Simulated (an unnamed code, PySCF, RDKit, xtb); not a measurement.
# C5H10BP: which of the isomers drawn lies lowest?, part 2 of 2

Which of a sample of isomers of C5H10BP is the most stable in the gas at 298.15 K, and what are its properties? The sample is small against all isomers, and the most stable one of this formula need not be in it.

xtb, the unnamed code and PySCF; isolated molecules. The steps go on from the part before.

## (10) c211b at MP2/def2-TZVPP

input.yaml reads:

```yaml
crystal:
  periodic: [false, false, false]
  atoms:
    - symbol: C
      position_ang: [-3.601632, 0.192599, -0.939463]
    - symbol: C
      position_ang: [-2.193545, 0.451456, -0.681331]
    - symbol: C
      position_ang: [-1.010255, 0.665736, -0.461368]
    - symbol: C
      position_ang: [1.071622, 0.730909, 1.232399]
    - symbol: C
      position_ang: [2.570193, 0.960267, 1.439242]
    - symbol: B
      position_ang: [0.461939, 0.924917, -0.211214]
    - symbol: P
      position_ang: [1.477300, 1.705338, -1.635617]
    - symbol: H
      position_ang: [-3.915048, 0.574586, -1.924903]
    - symbol: H
      position_ang: [-4.239389, 0.660443, -0.171028]
    - symbol: H
      position_ang: [-3.804421, -0.891445, -0.918204]
    - symbol: H
      position_ang: [0.937748, 1.017743, -2.756693]
    - symbol: H
      position_ang: [2.695896, 0.978894, -1.528679]
    - symbol: H
      position_ang: [0.485187, 1.401125, 1.893540]
    - symbol: H
      position_ang: [0.778660, -0.281087, 1.573190]
    - symbol: H
      position_ang: [3.172620, 0.251554, 0.848009]
    - symbol: H
      position_ang: [2.869459, 1.975780, 1.130926]
    - symbol: H
      position_ang: [2.862676, 0.838475, 2.494399]
basis:
  gaussian: {orbitals: def2-TZVPP}
correlation: {method: mp2, frozen_orbitals: {B: 1, H: 0, P: 5, C: 1}}
```

Command:

```bash
$ dft run input.yaml --threads 4 --pin off --max-ram 7830MiB --events-out events.jsonl --progress --plain --runs-dir runs
```

What it wrote, cut to the lines that bear on the results:

```text
Warning: RAYON_NUM_THREADS=4 ignored (pool sized by the plan → 4); use --threads N
Functional definition: HF
  name "HF"
[...]
2153 factors; integrals over basis functions are off by at most 1.1e-3 eV
[...]
mean field -15255.73198256 eV, -560.6378096525 hartree, gradient 5.2e-6 eV, S^2 0.000000; 0 other end points of the search recorded, 0 dependent functions left out
11 core orbitals not correlated: weight in the atoms' cores, before any rotation towards them, 1.000 or more for the frozen orbitals, at most 0.000 for the correlated occupied ones
reference -15255.73198256 eV, -560.6378096525 hartree; 19, 19 occupied and 338, 338 virtual orbitals, 2153 factors
second order -29.31099135 eV of doubles, -0.00000000 eV of singles
Total energy: -15285.04297391 eV, -561.7149687168 hartree
```

Run time: 9.6 s. Hardware: 4 threads of Arm Neoverse V1, shared host; peak memory 1.3 GiB.

## (11) c784b at CCSD(T)/def2-SVP

input.yaml reads:

```yaml
crystal:
  periodic: [false, false, false]
  atoms:
    - {symbol: C, position_ang: [1.980624, 1.045398, -2.527701]}
    - {symbol: C, position_ang: [1.956909, 0.369860, -1.364105]}
    - {symbol: C, position_ang: [0.756816, -0.261710, -0.848455]}
    - {symbol: C, position_ang: [0.602462, -0.957250, 0.319628]}
    - {symbol: C, position_ang: [-0.759790, -1.529189, 0.645236]}
    - {symbol: B, position_ang: [1.772962, -1.142075, 1.313764]}
    - {symbol: P, position_ang: [1.614532, -2.143000, 2.913286]}
    - {symbol: H, position_ang: [2.896106, 1.509992, -2.901641]}
    - {symbol: H, position_ang: [1.080590, 1.153415, -3.141709]}
    - {symbol: H, position_ang: [2.871619, 0.283209, -0.772849]}
    - {symbol: H, position_ang: [-0.124433, -0.147223, -1.497287]}
    - {symbol: H, position_ang: [-1.482407, -1.379899, -0.172129]}
    - {symbol: H, position_ang: [-0.700567, -2.611707, 0.852004]}
    - {symbol: H, position_ang: [-1.179412, -1.065409, 1.554911]}
    - {symbol: H, position_ang: [2.892918, -0.784754, 1.048834]}
    - {symbol: H, position_ang: [0.359593, -1.741452, 3.448181]}
    - {symbol: H, position_ang: [2.463385, -1.422215, 3.795351]}
basis:
  gaussian: {orbitals: def2-SVP}
correlation: {method: ccsd_t, frozen_orbitals: {B: 1, H: 0, P: 5, C: 1}}
```

Command:

```bash
$ dft run input.yaml --threads 4 --pin off --max-ram 7830MiB --events-out events.jsonl --progress --plain --runs-dir runs
```

What it wrote, cut to the lines that bear on the results:

```text
Warning: RAYON_NUM_THREADS=4 ignored (pool sized by the plan → 4); use --threads N
[... 2 set-up lines as earlier in the session ...]
[...]
1553 factors; integrals over basis functions are off by at most 1.4e-3 eV
[...]
mean field -15245.87181443 eV, -560.2754551571 hartree, gradient 3.2e-6 eV, S^2 0.000000; 0 other end points of the search recorded, 0 dependent functions left out; unrestricted orbitals would lower it
11 core orbitals not correlated: weight in the atoms' cores, before any rotation towards them, 1.000 or more for the frozen orbitals, at most 0.000 for the correlated occupied ones
reference -15245.87181443 eV, -560.2754551571 hartree; 19, 19 occupied and 122, 122 virtual orbitals, 1553 factors
second order -23.92850770 eV of doubles, -0.00000000 eV of singles
cycle   1  -25.25284156 eV  change    -1.3e0 eV  update   1.2e-1
[...]
cycle  11  -26.18565269 eV  change   -7.5e-6 eV  update   1.8e-5
perturbative correction -1.01375779 eV, -0.0372549117 hartree
Total energy: -15273.07122490 eV, -561.2750150558 hartree
```

Run time: 32 s. Hardware: 4 threads of Arm Neoverse V1, shared host; peak memory 1.4 GiB.

For c784b the log finds that unrestricted Hartree-Fock orbitals lie lower, a sign to watch the closed-shell reference there.

## (12) Free energies and the winner

Energies in kcal/mol from c211b; G adds the thermal terms to the CCSD(T)/def2-SVP + MP2/def2-TZVPP - MP2/def2-SVP energy. The columns left of the relaxed level are at the tight-binding geometries.

| label | SMILES | spin | GFN2-xTB | HF/STO-3G | r2SCAN-D4/def2-SVP | B3LYP-D3(BJ)/def2-SVP | HF/def2-SVP | MP2/def2-SVP | CCSD(T)/def2-SVP + MP2/def2-TZVPP - MP2/def2-SVP | G | share at equilibrium | T1 |
| --- | --- | --- | --- | --- | --- | --- | --- | --- | --- | --- | --- | --- |
| c211b | CC#CB(P)CC | singlet | 0.0 | 0.0 | 0.0 | 0.0 | 0.0 | 0.0 | 0.0 | 0.0 | 97.1 % | 0.013 |
| c784b | C=C/C=C(/C)BP | singlet | -2.7 | 22.4 | 2.5 | 0.5 | 4.4 | 5.4 | 1.9 | 2.1 | 2.9 % | 0.013 |
| c941d | CC#CCB(C)P | singlet | 5.0 | 8.1 | 7.4 | 7.5 | 6.7 | 6.6 | 7.0 | 5.9 | < 0.1 % | 0.012 |
| c811d | CCCC#CBP | singlet | -4.3 | 6.6 | 9.5 | 8.8 | 7.8 | 8.5 | 8.7 | 9.4 | < 0.1 % | 0.013 |
| c347a | C=C[C@@H]1C[C@H]1BP | singlet | -4.1 | 19.3 | 9.4 | 11.5 | 12.4 | 10.9 | 10.6 | 12.4 | < 0.1 % | 0.012 |

Lowest found: c211b, `CC#CB(P)CC`, a singlet. Bond lengths: C1–C2 1.455 Å, C2–C3 1.222 Å, C4–C5 1.530 Å, C3–B6 1.516 Å, C4–B6 1.579 Å, B6–P7 1.915 Å, C1–H8 1.102 Å, C1–H9 1.103 Å, C1–H10 1.103 Å, P7–H11 1.422 Å, P7–H12 1.423 Å, C4–H13 1.109 Å, C4–H14 1.107 Å, C5–H15 1.102 Å, C5–H16 1.103 Å, C5–H17 1.102 Å. Some angles: C1–C2–C3 179.8°, C2–C3–B6 179.1°, C5–C4–B6 118.9°, C3–B6–C4 120.3°, C3–B6–P7 117.5°, C4–B6–P7 121.7°, C2–C1–H8 111.8°, C2–C1–H9 111.1°, C2–C1–H10 110.5°, C4–C5–H15 111.5°.

```xyz
17

C    -3.6016    0.1926   -0.9395
C    -2.1935    0.4515   -0.6813
C    -1.0103    0.6657   -0.4614
C     1.0716    0.7309    1.2324
C     2.5702    0.9603    1.4392
B     0.4619    0.9249   -0.2112
P     1.4773    1.7053   -1.6356
H    -3.9150    0.5746   -1.9249
H    -4.2394    0.6604   -0.1710
H    -3.8044   -0.8914   -0.9182
H     0.9377    1.0177   -2.7567
H     2.6959    0.9789   -1.5287
H     0.4852    1.4011    1.8935
H     0.7787   -0.2811    1.5732
H     3.1726    0.2516    0.8480
H     2.8695    1.9758    1.1309
H     2.8627    0.8385    2.4944
```

## (13) Density, orbitals and dipole (PBE0/def2-SVPD)

input.yaml reads:

```yaml
crystal:
  periodic: [false, false, false]
  atoms:
    - {symbol: C, position_ang: [-3.601632, 0.192599, -0.939463]}
    - {symbol: C, position_ang: [-2.193545, 0.451456, -0.681331]}
    - {symbol: C, position_ang: [-1.010255, 0.665736, -0.461368]}
    - {symbol: C, position_ang: [1.071622, 0.730909, 1.232399]}
    - {symbol: C, position_ang: [2.570193, 0.960267, 1.439242]}
    - {symbol: B, position_ang: [0.461939, 0.924917, -0.211214]}
    - {symbol: P, position_ang: [1.477300, 1.705338, -1.635617]}
    - {symbol: H, position_ang: [-3.915048, 0.574586, -1.924903]}
    - {symbol: H, position_ang: [-4.239389, 0.660443, -0.171028]}
    - {symbol: H, position_ang: [-3.804421, -0.891445, -0.918204]}
    - {symbol: H, position_ang: [0.937748, 1.017743, -2.756693]}
    - {symbol: H, position_ang: [2.695896, 0.978894, -1.528679]}
    - {symbol: H, position_ang: [0.485187, 1.401125, 1.893540]}
    - {symbol: H, position_ang: [0.778660, -0.281087, 1.573190]}
    - {symbol: H, position_ang: [3.172620, 0.251554, 0.848009]}
    - {symbol: H, position_ang: [2.869459, 1.975780, 1.130926]}
    - {symbol: H, position_ang: [2.862676, 0.838475, 2.494399]}
basis:
  gaussian: {orbitals: def2-SVPD}
hamiltonian: {xc: {name: PBE0}}
output: {forces: true, orbitals: {seedname: orbitals}}
```

Command:

```bash
$ dft run input.yaml --threads 4 --pin off --max-ram 7830MiB --events-out events.jsonl --progress --plain --runs-dir runs
```

What it wrote, cut to the lines that bear on the results:

```text
Warning: RAYON_NUM_THREADS=4 ignored (pool sized by the plan → 4); use --threads N
Functional definition: PBE0
  name "PBE0"
[...]
1889 factors; their error is unknown
[...]
mean field -15294.14794902 eV, -562.0495703808 hartree, gradient 3.2e-5 eV, S^2 0.000000; 0 other end points of the search recorded, 0 dependent functions left out
[...]
reference -15294.14799423 eV, -562.0495720421 hartree; 30, 30 occupied and 194, 194 virtual orbitals, 1889 factors
[...]
Atom 12 at     0.485187     1.401125     1.893540 Å, force     0.038501    -0.046693    -0.043281 eV/Å
Atom 13 at     0.778660    -0.281087     1.573190 Å, force     0.020865     0.062037    -0.020069 eV/Å
Atom 14 at     3.172620     0.251554     0.848009 Å, force    -0.054543     0.038786     0.044219 eV/Å
Atom 15 at     2.869459     1.975780     1.130926 Å, force    -0.031059    -0.064734     0.024401 eV/Å
Atom 16 at     2.862676     0.838475     2.494399 Å, force    -0.050212     0.005271    -0.083215 eV/Å
Dipole moment:    -0.337843    -0.229101     0.052814 e Å
```

Run time: 6 s. Hardware: 4 threads of Arm Neoverse V1, shared host; peak memory 0.75 GiB.

## (14) Electronic excitations (TD-PBE0/def2-SVPD)

An in-house driver calls PySCF's response routines at TD-PBE0/def2-SVPD; it has no typed input.

What it wrote:

```text
coarse grid: 14344 points
cycle   1  E = -561.9229624579  dE =  4.388e-01  |g| = 4.270e-01  |ddm| = 9.106e+00
cycle   2  E = -561.8840245760  dE =  3.894e-02  |g| = 5.700e-01  |ddm| = 1.770e+00
cycle   3  E = -561.9672339235  dE = -8.321e-02  |g| = 1.937e-01  |ddm| = 1.352e+00
cycle   4  E = -561.9771088165  dE = -9.875e-03  |g| = 3.269e-02  |ddm| = 3.338e-01
cycle   5  E = -561.9773653900  dE = -2.566e-04  |g| = 1.056e-02  |ddm| = 8.460e-02
cycle   6  E = -561.9773976712  dE = -3.228e-05  |g| = 2.082e-03  |ddm| = 2.411e-02
cycle   7  E = -561.9773988675  dE = -1.196e-06  |g| = 5.355e-04  |ddm| = 8.495e-03
final grid: 132896 points
cycle   8  E = -562.0496521126  dE = -3.265e-05  |g| = 7.062e-03  |ddm| = 1.537e-01
cycle   9  E = -562.0496483263  dE =  3.786e-06  |g| = 7.927e-03  |ddm| = 2.471e-02
cycle  10  E = -562.0496662303  dE = -1.790e-05  |g| = 7.408e-04  |ddm| = 1.292e-02
cycle  11  E = -562.0496663515  dE = -1.212e-07  |g| = 3.339e-04  |ddm| = 2.229e-03
cycle  12  E = -562.0496663746  dE = -2.313e-08  |g| = 1.415e-04  |ddm| = 6.617e-04
cycle  13  E = -562.0496663804  dE = -5.809e-09  |g| = 2.202e-05  |ddm| = 3.113e-04
cycle  14  E = -562.0496663806  dE = -1.515e-10  |g| = 4.869e-06  |ddm| = 7.650e-05
converged SCF energy = -562.0496663806

Static polarisability (au): isotropic 109.196, principal 76.139 101.772 149.677

Singlet excitations
state   eV       nm        f      main configurations
  1   3.9161    316.6   0.01983   H->L 0.78, H-1->L 0.20
  2   4.8182    257.3   0.13914   H-1->L 0.74, H->L 0.18
  3   5.4429    227.8   0.05545   H-2->L 0.80
  4   5.9908    207.0   0.01312   H-3->L 0.89
  5   6.1302    202.3   0.02786   H->L+1 0.96
  6   6.3299    195.9   0.07407   H->L+2 0.74, H-1->L+2 0.09
  7   6.6338    186.9   0.01260   H-4->L 0.75, H-5->L 0.17
  8   6.6834    185.5   0.01854   H->L+3 0.53, H-1->L+1 0.19, H->L+4 0.09

Triplet excitations (Tamm-Dancoff, eV): 3.3267 3.9404 4.3299
```

The roots found:

| excited state | energy (eV) | strength |
| --- | --- | --- |
| 1 | 3.916 | 0.0198 |
| 2 | 4.818 | 0.1391 |
| 3 | 5.443 | 0.0554 |
| 4 | 5.991 | 0.0131 |
| 5 | 6.130 | 0.0279 |
| 6 | 6.330 | 0.0741 |
| 7 | 6.634 | 0.0126 |
| 8 | 6.683 | 0.0185 |

## (15) NMR shieldings (GIAO PBE0/pcSseg-1)

An in-house driver calls PySCF's response routines at GIAO PBE0/pcSseg-1; it has no typed input.

What it wrote:

```text
coarse grid: 14344 points
cycle   1  E = -562.1594020131  dE =  4.931e-01  |g| = 4.434e-01  |ddm| = 3.817e+00
cycle   2  E = -562.1250712421  dE =  3.433e-02  |g| = 5.696e-01  |ddm| = 1.103e+00
cycle   3  E = -562.2055668338  dE = -8.050e-02  |g| = 1.983e-01  |ddm| = 6.454e-01
cycle   4  E = -562.2156755157  dE = -1.011e-02  |g| = 3.348e-02  |ddm| = 1.665e-01
cycle   5  E = -562.2159372446  dE = -2.617e-04  |g| = 1.036e-02  |ddm| = 3.700e-02
cycle   6  E = -562.2159664912  dE = -2.925e-05  |g| = 2.333e-03  |ddm| = 1.529e-02
cycle   7  E = -562.2159677206  dE = -1.229e-06  |g| = 5.812e-04  |ddm| = 2.945e-03
final grid: 132896 points
cycle   8  E = -562.2584106021  dE = -3.050e-05  |g| = 7.244e-03  |ddm| = 4.050e-02
cycle   9  E = -562.2584065085  dE =  4.094e-06  |g| = 8.224e-03  |ddm| = 1.587e-02
cycle  10  E = -562.2584249351  dE = -1.843e-05  |g| = 6.463e-04  |ddm| = 8.571e-03
cycle  11  E = -562.2584250194  dE = -8.425e-08  |g| = 3.188e-04  |ddm| = 8.363e-04
cycle  12  E = -562.2584250388  dE = -1.942e-08  |g| = 1.460e-04  |ddm| = 3.227e-04
cycle  13  E = -562.2584250447  dE = -5.880e-09  |g| = 2.040e-05  |ddm| = 1.510e-04
cycle  14  E = -562.2584250448  dE = -1.220e-10  |g| = 4.200e-06  |ddm| = 2.796e-05
converged SCF energy = -562.2584250448

GIAO shielding tensors (ppm)
atom      isotropic    diamagn.    paramagn.     s11        s22        s33       span
  0 C      176.466     251.647     -75.181    169.249    169.705    190.445     21.197
  1 C       40.038     275.825    -235.787    -16.357      5.703    130.768    147.125
  2 C       89.549     258.675    -169.126    -10.814     -2.586    282.047    292.861
  3 C      156.299     254.239     -97.940    130.428    165.053    173.417     42.988
  4 C      171.820     244.811     -72.991    164.339    168.789    182.333     17.994
  5 B       21.673     196.453    -174.779    -73.830     17.336    121.514    195.344
  6 P      485.939     967.917    -481.977    396.098    487.348    574.372    178.274
  7 H       28.976      26.491       2.485     24.111     27.500     35.317     11.206
  8 H       29.003      27.427       1.576     24.345     27.279     35.385     11.041
  9 H       28.988      29.968      -0.980     24.562     27.238     35.164     10.602
 10 H       28.251      30.235      -1.984     23.585     26.737     34.432     10.847
 11 H       28.006      30.602      -2.596     22.963     27.847     33.207     10.244
 12 H       29.889      32.074      -2.184     24.702     30.033     34.932     10.230
 13 H       29.800      34.225      -4.426     24.547     30.164     34.687     10.140
 14 H       30.190      29.885       0.305     26.478     28.820     35.272      8.794
 15 H       30.176      28.204       1.972     26.017     29.394     35.116      9.099
 16 H       30.064      27.147       2.917     24.991     27.935     37.266     12.276
```

Isotropic shieldings, averaged over atoms that the bond graph makes equivalent (absolute, not shifts):

| atoms | shielding (ppm) |
| --- | --- |
| C1 | 176.5 |
| C2 | 40.0 |
| C3 | 89.5 |
| C4 | 156.3 |
| C5 | 171.8 |
| B6 | 21.7 |
| P7 | 485.9 |
| H8, H9, H10 | 28.99 |
| H11, H12 | 28.13 |
| H13, H14 | 29.84 |
| H15, H16, H17 | 30.14 |

## (16) The cation at the same geometry (PBE0/def2-SVPD)

Changes to input.yaml since step 13:

```diff
@@ -21,4 +21,9 @@
 basis:
-  gaussian: {orbitals: def2-SVPD}
-hamiltonian: {xc: {name: PBE0}}
-output: {forces: true, orbitals: {seedname: orbitals}}
+  gaussian:
+    orbitals: def2-SVPD
+total_charge: 1
+magnetization:
+  spin_polarized: true
+  initial_magnetization: 1
+hamiltonian:
+  xc: pbe0
```

Command:

```bash
$ dft run input.yaml --threads 4 --pin off --max-ram 7830MiB --events-out events.jsonl --progress --plain --runs-dir runs
```

What it wrote, cut to the lines that bear on the results:

```text
Warning: RAYON_NUM_THREADS=4 ignored (pool sized by the plan → 4); use --threads N
[... 2 set-up lines as earlier in the session ...]
[...]
1889 factors; their error is unknown
[...]
mean field -15285.55006956 eV, -561.7336041383 hartree, gradient 2.0e-5 eV, S^2 0.764810; 2 other end points of the search recorded, 0 dependent functions left out
reference -15285.55011246 eV, -561.7336057149 hartree; 30, 29 occupied and 194, 195 virtual orbitals, 1889 factors
Total energy: -15285.55011246 eV, -561.7336057149 hartree
```

Wall time 10 s (4 threads of Arm Neoverse V1, shared host); peak memory 0.92 GiB.

Difference from the parent: 8.60 eV.

## (17) The anion at the same geometry (PBE0/def2-SVPD)

Changes to input.yaml since step 16:

```diff
@@ -23,3 +23,3 @@
     orbitals: def2-SVPD
-total_charge: 1
+total_charge: -1
 magnetization:
@@ -28,2 +28,4 @@
 hamiltonian:
-  xc: pbe0
+  xc: {name: PBE0}
+scf:
+  lower_state_search: "off"
```

Command:

```bash
$ dft run input.yaml --threads 4 --pin off --max-ram 7830MiB --events-out events.jsonl --progress --plain --runs-dir runs
```

What it wrote, cut to the lines that bear on the results:

```text
Warning: RAYON_NUM_THREADS=4 ignored (pool sized by the plan → 4); use --threads N
[... 2 set-up lines as earlier in the session ...]
[...]
1889 factors; their error is unknown
[...]
mean field -15294.16898401 eV, -562.0503434022 hartree, gradient 3.9e-6 eV, S^2 0.761816; 0 other end points of the search recorded, 0 dependent functions left out
reference -15294.16903064 eV, -562.0503451160 hartree; 31, 30 occupied and 193, 194 virtual orbitals, 1889 factors
Total energy: -15294.16903064 eV, -562.0503451160 hartree
Checks for a lower state left out: stability, starts, cluster_reference, orbital_swaps, neighbouring_geometries, increment
```

It took 6 s on 4 threads of Arm Neoverse V1, shared host; peak memory 0.83 GiB.

Parent less the species with the added electron: 0.02 eV.

## (18) The triplet at the same geometry (PBE0/def2-SVPD)

Changes to input.yaml since step 17:

```diff
@@ -23,9 +23,6 @@
     orbitals: def2-SVPD
-total_charge: -1
+hamiltonian:
+  xc: pbe0
 magnetization:
   spin_polarized: true
-  initial_magnetization: 1
-hamiltonian:
-  xc: {name: PBE0}
-scf:
-  lower_state_search: "off"
+  initial_magnetization: 2
```

Command:

```bash
$ dft run input.yaml --threads 4 --pin off --max-ram 7830MiB --events-out events.jsonl --progress --plain --runs-dir runs
```

What it wrote, cut to the lines that bear on the results:

```text
Warning: RAYON_NUM_THREADS=4 ignored (pool sized by the plan → 4); use --threads N
[... 2 set-up lines as earlier in the session ...]
[...]
1889 factors; their error is unknown
[...]
mean field -15290.76693703 eV, -561.9253204816 hartree, gradient 2.5e-5 eV, S^2 2.020914; 4 other end points of the search recorded, 0 dependent functions left out
reference -15290.76698266 eV, -561.9253221588 hartree; 31, 29 occupied and 193, 195 virtual orbitals, 1889 factors
Total energy: -15290.76698266 eV, -561.9253221588 hartree
```

Wall time 14 s (4 threads of Arm Neoverse V1, shared host); peak memory 0.93 GiB.

It lies 3.38 eV above the singlet.

## (19) What came out

What follows sums up all 2 parts.

| quantity | value |
| --- | --- |
| lowest structure found | CC#CB(P)CC, singlet |
| next finalist | C=C/C=C(/C)BP, singlet, 2.1 kcal/mol higher in G |
| share at equilibrium, among the finalists | 97.1 % |
| funnel | 36 starts, 27 minima at GFN2-xTB, 18 screening runs, 6 relaxed, 5 ranked |
| dipole moment (PBE0/def2-SVPD) | 1.98 D |
| HOMO energy (PBE0/def2-SVPD) | -6.84 eV |
| LUMO energy (PBE0/def2-SVPD) | -1.58 eV |
| HOMO–LUMO gap (PBE0/def2-SVPD) | 5.26 eV |
| lowest excitation (TD-PBE0/def2-SVPD) | 3.92 eV (f = 0.020) |
| strongest of the states computed, same level | 4.82 eV (f = 0.139) |
| lowest triplet excitation, same level, Tamm-Dancoff | 3.33 eV |
| vertical ionisation energy | 8.60 eV |
| vertical electron affinity | 0.02 eV |
| vertical triplet less singlet | +3.38 eV |

**Reading.** The lowest structure found is `CC#CB(P)CC`. The margin, 2.1 kcal/mol, is modest. HF/STO-3G, r2SCAN-D4/def2-SVP, B3LYP-D3(BJ)/def2-SVP, HF/def2-SVP and MP2/def2-SVP already put its bonding pattern lowest among the structures in one piece; GFN2-xTB favours the singlet CCCC#CBP. 11 minima inside the window were never screened. The search is not exhaustive (a finite list of starts, one conformer a finalist), so a lower isomer can't be ruled out. Only 12 drawn patterns were tried, so whole families of isomers are missing, and the result ranks this sample alone.
